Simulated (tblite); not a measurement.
# GFN1-xTB run of CH8GeNS+ (SMILES C[S][GeH2][NH3+])

Aim: the energy difference between two shapes of CH8GeNS+ at GFN1-xTB, from 2 runs. Input form: a Python script.

The calculation is run with tblite 0.8.0.

3 further runs of the same task are left out: 3 set aside as unsound or not needed.

## Step 1: Starting point

The species is CH8GeNS+ (12 atoms), meant as a singlet with charge +1. SMILES: `C[S][GeH2][NH3+]`. Geometry: optimised at GFN1-xTB. This is one conformer, not always the lowest.

Bond lengths: C1–S2 1.835 Å, S2–Ge3 2.151 Å, Ge3–N4 2.011 Å, C1–H5 1.087 Å, C1–H6 1.086 Å, C1–H7 1.087 Å, Ge3–H8 1.486 Å, Ge3–H9 1.487 Å, N4–H10 1.011 Å, N4–H11 1.011 Å, N4–H12 1.011 Å. Some angles: C1–S2–Ge3 108.2°, S2–Ge3–N4 98.0°, S2–C1–H5 111.6°, S2–C1–H6 104.5°, S2–C1–H7 111.6°, S2–Ge3–H8 119.8°, S2–Ge3–H9 119.8°, N4–Ge3–H8 101.3°, N4–Ge3–H9 101.3°, Ge3–N4–H10 111.0°.

## Step 2: The harmonic vibrations at GFN1-xTB

Contents of molecule.xyz:

```xyz
12

C     -2.125235     1.344780    -0.382936
S     -0.360274     0.969622    -0.714509
Ge     0.216965    -0.691569     0.523699
N      2.133468    -0.829918    -0.070175
H     -2.285052     1.633512     0.652456
H     -2.352365     2.183679    -1.033669
H     -2.766967     0.504646    -0.634541
H     -0.284101    -2.055611     0.210674
H      0.379093    -0.500106     1.988879
H      2.193619    -1.003301    -1.064514
H      2.614898    -1.582078     0.403385
H      2.635982     0.026354     0.121251
```

Contents of script.py:

```python
"""GFN1-xTB harmonic vibrations"""
import json
import numpy as np
from tblite.interface import Calculator
from tblite.interface import symbols_to_numbers
from ase.data import atomic_masses

symbols = list(map(str, np.loadtxt("molecule.xyz", skiprows=2, usecols=0, dtype=str, ndmin=1)))
numbers = np.array(symbols_to_numbers(symbols))
positions = np.loadtxt("molecule.xyz", skiprows=2, usecols=(1, 2, 3), ndmin=2) / 0.52917721

tb = Calculator("GFN1-xTB", numbers, positions, charge=1, uhf=0)
tb.set("verbosity", 0)
tb.set("accuracy", 0.01)
sp = tb.singlepoint()
h = 0.005  # bohr
n = positions.size
H, D = np.zeros((n, n)), np.zeros((n, 3))
for a in range(n):
    g, d = [], []
    for sign in (1, -1):
        x = positions.ravel().copy()
        x[a] += sign * h
        tb.update(x.reshape(-1, 3))
        y = tb.singlepoint()
        g.append(y.get('gradient').ravel())
        d.append(y.get('dipole'))
    H[a], D[a] = (g[0] - g[1]) / (2 * h), (d[0] - d[1]) / (2 * h)
mass = np.repeat(atomic_masses[numbers], 3)
H = (H + H.T) / 2 / np.sqrt(np.outer(mass, mass))
# project out translations and rotations
com = positions - atomic_masses[numbers] @ positions / atomic_masses[numbers].sum()
T = [np.tile(v, len(numbers)) for v in np.eye(3)] + [np.cross(com, v).ravel() for v in np.eye(3)]
U, sv, _ = np.linalg.svd((np.array(T) * np.sqrt(mass)).T)
Q = U[:, (sv > 1e-3 * sv.max()).sum():]
w, V = np.linalg.eigh(Q.T @ H @ Q)
freq = np.sign(w) * np.sqrt(np.abs(w)) * 5140.487
inten = (((Q @ V).T / np.sqrt(mass)) @ D) ** 2
inten = inten.sum(axis=1) * 974.88
print(f"E = {sp.get('energy'):.8f} Eh, max gradient {np.abs(sp.get('gradient')).max():.2e} Eh/bohr")
print("mode   frequency/cm^-1   IR/(km/mol)")
for i, (v, s) in enumerate(zip(freq, inten), 1):
    print(f"{i:4d} {v:14.2f} {s:14.3f}")
zpe = freq[freq > 0].sum() / 2 / 219474.63
print(f"imaginary modes: {(freq < -10).sum()}, zero-point energy {zpe:.6f} Eh = {zpe * 27.211386:.4f} eV")
out = {k: np.asarray(sp.get(k)).tolist() for k in ("energy", "gradient", "charges", "dipole", "orbital-energies", "orbital-occupations")}
out.update(symbols=symbols, positions=(positions * 0.529177210903).tolist(), frequencies=freq.tolist(), intensities=inten.tolist(), zpe=zpe)
json.dump(out, open("results.json", "w"))
```

Run with:

```bash
$ python script.py
```

The program printed:

```text
E = -14.61568874 Eh, max gradient 2.66e-05 Eh/bohr
mode   frequency/cm^-1   IR/(km/mol)
   1          60.87         15.974
   2          79.99          1.650
   3         102.29         12.091
   4         106.62          0.018
   5         177.14          3.797
   6         379.45         58.439
   7         436.24         11.046
   8         468.54         31.682
   9         526.30         78.841
  10         575.20         80.021
  11         659.24        120.960
  12         685.51        211.617
  13         719.87          2.129
  14         830.02        201.354
  15         952.82          6.934
  16         953.17          9.425
  17        1248.45        400.039
  18        1310.95          3.057
  19        1419.52         19.336
  20        1422.00         16.324
  21        1504.74         81.480
  22        1506.59         73.840
  23        2178.87        457.090
  24        2193.58        141.344
  25        3042.96          7.931
  26        3089.22          1.720
  27        3112.11          0.266
  28        3413.44         49.507
  29        3495.21         16.032
  30        3500.40         16.843
imaginary modes: 0, zero-point energy 0.091471 Eh = 2.4891 eV
```

Run time: 1.9 s. Hardware: 1 thread of Intel Xeon at 2.50GHz (Skylake/Cascade Lake), shared host.

## Step 3: The distorted shape: energy and forces at GFN1-xTB

Contents of job.py:

```python
# GFN1-xTB energy and gradient
import json
import numpy as np
from tblite.interface import Calculator

symbols = ["C", "S", "Ge", "N", "H", "H", "H", "H", "H", "H", "H", "H"]
numbers = np.array([6, 16, 32, 7, 1, 1, 1, 1, 1, 1, 1, 1])
positions = np.array([  # bohr
    [-3.909934, 2.204604, -1.426335],
    [-1.048609, 2.924200, 1.261676],
    [0.391457, -0.826736, 2.053641],
    [3.448599, -1.617020, -0.526553],
    [-4.943803, 0.491113, -0.966054],
    [-5.174482, 3.814972, -1.319414],
    [-3.096728, 2.100461, -3.305195],
    [-1.144739, -3.122716, 1.316043],
    [2.011349, -1.097288, 4.374848],
    [2.867433, -1.825910, -2.354240],
    [4.364549, -3.237592, -0.020371],
    [4.741946, -0.183549, -0.490630],
])

calc = Calculator("GFN1-xTB", numbers, positions, charge=1, uhf=0)
calc.set("verbosity", 0)
calc.set("accuracy", 0.1)
calc.add("spin-polarization", 1.0)
res = calc.singlepoint()

print(f"Total energy: {res.get('energy'):.8f} Eh")
eps = np.atleast_2d(res.get("orbital-energies")) * 27.211386
occ = np.atleast_2d(res.get("orbital-occupations"))
filled = occ.sum(axis=0) if eps.shape[0] == 1 else occ[0]
homo = np.nonzero(filled > 0.5)[0].max()
print(f"HOMO {eps[0, homo]:.4f} eV")
if homo + 1 < eps.shape[1]:
    print(f"LUMO {eps[0, homo + 1]:.4f} eV, gap {eps[0, homo + 1] - eps[0, homo]:.4f} eV")
mu = res.get("dipole") * 2.541746
print(f"dipole: {np.linalg.norm(mu):.4f} D, components " + " ".join(f"{c:.4f}" for c in mu))
q = res.get("charges")
g = res.get("gradient")
print("atom     charge      dE/dx        dE/dy        dE/dz   (Eh/bohr)")
for i, s in enumerate(symbols):
    print(f"{s:<2}{i + 1:<3} {q[i]:9.4f} {g[i, 0]:12.7f} {g[i, 1]:12.7f} {g[i, 2]:12.7f}")
print(f"gradient norm {np.linalg.norm(g):.6f} Eh/bohr")
out = {k: np.asarray(res.get(k)).tolist() for k in ("energy", "gradient", "charges", "dipole", "orbital-energies", "orbital-occupations")}
out.update(symbols=symbols, positions=(positions * 0.529177210903).tolist())
json.dump(out, open("results.json", "w"))
```

Run with:

```bash
$ python job.py
```

The program printed:

```text
Total energy: -14.59044505 Eh
HOMO -16.6324 eV
LUMO -12.5029 eV, gap 4.1294 eV
dipole: 4.6574 D, components 3.7008 -2.6878 -0.8782
atom     charge      dE/dx        dE/dy        dE/dz   (Eh/bohr)
C 1      0.0148   -0.0268156   -0.0100346   -0.0268754
S 2     -0.0387    0.0350993    0.0212844    0.0360944
Ge3      0.4199   -0.0039788    0.0018348    0.0042934
N 4     -0.4136   -0.0008449   -0.0013580    0.0002399
H 5      0.0720   -0.0043947    0.0003900   -0.0028923
H 6      0.0914   -0.0044545   -0.0013393   -0.0044481
H 7      0.0711   -0.0041932    0.0006395   -0.0036005
H 8      0.0042   -0.0044000   -0.0079840   -0.0040378
H 9      0.0179    0.0067708   -0.0013596    0.0061585
H 10     0.2512   -0.0024413   -0.0009589   -0.0078308
H 11     0.2562    0.0039352   -0.0075512    0.0027180
H 12     0.2536    0.0057176    0.0064369    0.0001808
gradient norm 0.071257 Eh/bohr
```

It took 0.42 s on 1 thread of Intel Xeon at 2.50GHz (Skylake/Cascade Lake), shared host.

## Step 4: Summary of results

Level: GFN1-xTB.

| quantity | value |
| --- | --- |
| first shape: total energy | -14.61569 Eh |
| first shape: HOMO energy | -16.42 eV |
| first shape: LUMO energy | -11.11 eV |
| first shape: HOMO–LUMO gap | 5.32 eV |
| first shape: largest force on an atom | 0.001 eV/Å |
| first shape: lowest harmonic wavenumber | 61 cm⁻¹ |
| first shape: highest harmonic wavenumber | 3500 cm⁻¹ |
| first shape: zero-point energy | 240.2 kJ/mol |
| distorted shape: total energy | -14.59045 Eh |
| distorted shape: HOMO energy | -16.63 eV |
| distorted shape: LUMO energy | -12.50 eV |
| distorted shape: HOMO–LUMO gap | 4.13 eV |
| distorted shape: largest force on an atom | 2.811 eV/Å |
| energy change with the atoms displaced | 0.687 eV |

What this shows: With the atoms displaced the energy rises by 0.69 eV (15.8 kcal/mol). All 30 modes (first shape) are real, so the shape is a minimum at this level. Mulliken charges (first shape) run from -0.38 on N4 to +0.41 on Ge3. Mulliken charges (distorted shape) run from -0.41 on N4 to +0.42 on Ge3.
